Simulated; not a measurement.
# AlCN: a series of runs

A sequence of runs on AlCN, in the order made. Open shells can settle in several states, so each run is read by itself.

Computed with an electronic-structure code (DFT PBE+D3(BJ), scalar-relativistic, plane waves, PAW, unless a step's input says otherwise).

2 further runs of the same task are left out: 2 set aside as unsound or not needed.

### 1 The structure to begin with

It takes space group P1 (No. 1, triclinic). The conventional cell has a = 3.121 Å, b = 3.121 Å, c = 15.500 Å, α = 90.00°, β = 90.00°, γ = 120.00°. Al (site symmetry 1) has 3 N at 1.80 Å and 1 C at 2.18 Å in its first shell of neighbours. Around N (site symmetry 1) lie 3 Al at 1.80 Å. C (site symmetry 1) has 1 Al at 2.18 Å and 1 N at 2.18 Å in its first shell of neighbours.

Coordinates:

```
Al N C
1.0
     3.12108    0.00000    0.00000
    -1.56054    2.70294    0.00000
     0.00000    0.00000   15.50000
Al N C
1 1 1
Direct
  0.33333 0.66667 0.25806
  0.66667 0.33333 0.25806
  0.33333 0.00000 0.38193
```

### 2 C at a grid point over the surface, its height relaxed

Contents of input.yaml:

```yaml
crystal:
  lattice:
    - [3.1210849907, 0.0, 0.0]
    - [-1.5605424954, 2.7029388893, 0.0]
    - [0.0, 0.0, 15.5]
  atoms:
    - { symbol: Al, position: [0.3333333333, 0.6666666667, 0.2580645161] }
    - { symbol: "N", position: [0.6666666667, 0.3333333333, 0.2580645161] }
    - { symbol: C, position: [0.3333333333, 1.0, 0.3819266793], spin: 2.0 }
basis:
  ecutwfc: 420
kpoints:
  mp_grid: { grid: [9, 9, 1] }
hamiltonian:
  xc: pbe
  pseudopotentials: { kind: paw, paw: { folder: soft_1 } }
  dispersion: d3bj
scf:
  occupations: { method: gaussian, width: 0.05 }
output:
  forces: true
  eigenvalues: true
  populations: true
magnetization:
  spin_polarized: true
relax:
  adjacent_minimum: "off"
  f_tol: 0.025
  max_steps: 16
  constraints: [{ sites: [0, 1] }, { sites: [2], fix: xy }]
efield:
  axis: 3
  dipole_correction: true
  ramp_width: 0.04
```

On the command line:

```
$ dft run input.yaml --threads 1 --pin off --max-ram 3072MiB --backend cpu --events-out ev --progress --plain --runs-dir out
```

The log of the run, cut to the lines that bear on the results:

```text
Warning: RAYON_NUM_THREADS=1 ignored (pool sized by the plan → 1); use --threads N
[...]
Pseudopotentials: kind: paw
Pseudopotential: Al, paw, valence charge 3, recommended cutoff 420 eV (normal), <dir>
Pseudopotential: N, paw, valence charge 5, recommended cutoff 420 eV (normal), <dir>
Pseudopotential: C, paw, valence charge 4, recommended cutoff 420 eV (normal), <dir>
Functional definition: PBE
[...]
Crystal: 3 atoms, lattice volume = 130.760 Å³
Basis set: ecut = 420 eV, 2523 PW (Γ), exchange–correlation on 48×48×216 points (8 copies of the dense FFT grid, shifted against one another)
Bands: 11, of which v1, the nominal top of the filled ones, is band 6 counted from 1 (5 counted from 0)
Symmetry: 1 space group operations
k-points: 41 of 81 (time reversal used)
[...]
Starting moments: Σ|m| = 2 μB on 1 of 3 sites
[...]
SCF iter   1: F=—  HF=-1171.113427 eV  |F-HF|=—  |Δ(HF+E_count)|=         —  Δρ=4.70e-2 (↑4.70e-2 ↓4.12e-2)  dr2=1.31e1  dr2_m=1.90e-1  M=1.504 μB ∫|m|=1.515 μB  β_m=0.30  ethr=3.10e-3  p=-0.000 e·Å  D=-9.41e-7 V/Å  ΔV_dip=0.00 eV  dr2_dipole=3.47e-2  V_vac-E_F(+/−)=7.13/7.13 eV  [...]
spin=Collinear: LDOS preconditioning applied to the charge; magnetization (m = ρ↑ − ρ↓) channel mixes plain (no charge-response kernel on spin).
[...]
spin-set hold released at iteration 7 (site moments contracting): the magnetisation degrees of freedom join the quasi-Newton model from the next iteration; the mixer history was flushed
[...]
Spin contamination: 0.0628 ħ² per cell (⟨S²⟩ above its minimum at these occupations)
Per-site moments (μB) at R_I (Å): [(0.01008652802344516, 0.7433081944806221), (0.03310366737178887, 0.7433081944806221), (0.4057820427185126, 0.8451965826993256)]
Free energy (F): -1168.160373 eV
[...]
E sigma→0 (E₀):  -1168.159456 eV
Entropy (-TS):   -0.001834 eV (-0.611 meV/atom)
Fermi energy:    -1.713281 eV
Dipole field:    D = -0.213750 V/Å  (p = -0.154461 e·Å, saw-weighted, corrected)
Work function:   Φ+ = 6.2503 eV   Φ− = 2.9371 eV
Levels:          The Fermi level and band energies are counted from a zero that moves with the ramp; work functions are not
[...]
--- Forces (eV/Å), atoms counted from 1 ---
  atom   1  Al     0.22133611    -0.45138427     1.35503208
  atom   2  N     -0.69864595    -0.76364583    -1.34430762
  atom   3  C      0.47730287     1.21502889    -0.01067954
[...]
--- Band table (eV; the first three rows and the last of 82) ---
  k-point 0 ↑: bands = ["-18.4448", "-11.8517", "-5.8130", "-5.1589", "-5.0363", "-2.4712", "-0.2653", "0.1116", "1.1562", "2.3098", "3.6691"]
[...]
--- Relaxed structure (4 steps of the walk, 4 accepted, 0 SCFs on fresh bases) ---
  F+E_penalty+E_count = -1168.16037314 eV   max|allowed force component| = 1.068e-2 eV/Å
  atoms:
    - { symbol: Al, position: [0.3333333333, 0.6666666667, 0.2580645161] }
    - { symbol: N, position: [0.6666666667, 0.33333333330000003, 0.2580645161] }
    - { symbol: C, position: [0.33333333330000003, 1.0, 0.37194764584495765] }
--- Löwdin populations: 3 sites ---
  site symbol       q [e]    m [muB]
     0     Al      1.8964     0.0210
     1      N      5.8857     0.0411
     2      C      4.1136     0.6372
  spilling = 0.008695 (of n_electrons = 12.000000)
```

Caution: the run may have ended on a state that is not the lowest.

Wall time 97 s (1 thread of Intel Xeon Platinum 8259CL at 2.50GHz (Skylake/Cascade Lake), shared host); peak memory 0.52 GiB.

### 3 C at a grid point over the surface, its height relaxed

Edit input.yaml of step 2 so:

```diff
@@ -8,3 +8,3 @@
     - { symbol: "N", position: [0.6666666667, 0.3333333333, 0.2580645161] }
-    - { symbol: C, position: [0.3333333333, 1.0, 0.3819266793], spin: 2.0 }
+    - { symbol: C, position: [0.8333333333, 1.0, 0.3551734523], spin: 2.0 }
 basis:
```

On the command line:

```
$ dft run input.yaml --threads 1 --pin off --max-ram 3072MiB --backend cpu --events-out ev --progress --plain --runs-dir out
```

The log of the run, cut to the lines that bear on the results:

```text
Warning: RAYON_NUM_THREADS=1 ignored (pool sized by the plan → 1); use --threads N
[...]
[... 5 set-up lines as earlier in the session ...]
[...]
Crystal: 3 atoms, lattice volume = 130.760 Å³
Basis set: ecut = 420 eV, 2523 PW (Γ), exchange–correlation on 48×48×216 points (8 copies of the dense FFT grid, shifted against one another)
Bands: 11, of which v1, the nominal top of the filled ones, is band 6 counted from 1 (5 counted from 0)
[... 1 set-up line as earlier in the session ...]
k-points: 41 of 81 (time reversal used)
[...]
Starting moments: Σ|m| = 2 μB on 1 of 3 sites
[...]
--- Forces (eV/Å), atoms counted from 1 ---
  atom   1  Al    -0.04664493    -0.08649094     1.65080455
  atom   2  N      0.85673158    -0.62047644    -1.65790788
  atom   3  C     -0.81008192     0.70696606     0.00705856
[...]
--- Band table (eV; the first three rows and the last of 82) ---
  k-point 0 ↑: bands = ["-18.1015", "-11.8841", "-5.6539", "-4.9504", "-4.7750", "-2.4311", "-0.3506", "-0.1423", "0.8087", "2.3200", "3.6500"]
[...]
--- Relaxed structure (6 steps of the walk, 5 accepted, 0 SCFs on fresh bases) ---
  F+E_penalty+E_count = -1167.78505653 eV   max|allowed force component| = 7.059e-3 eV/Å
  atoms:
    - { symbol: Al, position: [0.3333333333, 0.6666666667, 0.2580645161] }
    - { symbol: N, position: [0.6666666667, 0.33333333330000003, 0.2580645161] }
    - { symbol: C, position: [0.8333333332999999, 1.0, 0.3741733227445731] }
--- Löwdin populations: 3 sites ---
  site symbol       q [e]    m [muB]
     0     Al      1.9062     0.0250
     1      N      5.9002     0.0345
     2      C      4.0942     0.8460
  spilling = 0.008288 (of n_electrons = 12.000000)
```

Caution: the run may have ended on a state that is not the lowest.

Run time: 3.1 min. Hardware: 1 thread of Intel Xeon Platinum 8259CL at 2.50GHz (Skylake/Cascade Lake), shared host; peak memory 0.63 GiB.

### 4 Results

| step | level | gap on the mesh (eV) | largest spin moment (μB) | time |
| --- | --- | --- | --- | --- |
| 2 | PBE+D3(BJ), scalar-relativistic | metal | 0.41 | 97 s |
| 3 | PBE+D3(BJ), scalar-relativistic | metal | 0.59 | 3.1 min |

A relaxation can end in another state than it starts from.

Each row holds for the state that its run reached, which need not be the ground state, so the rows aren't joined into a trend here.
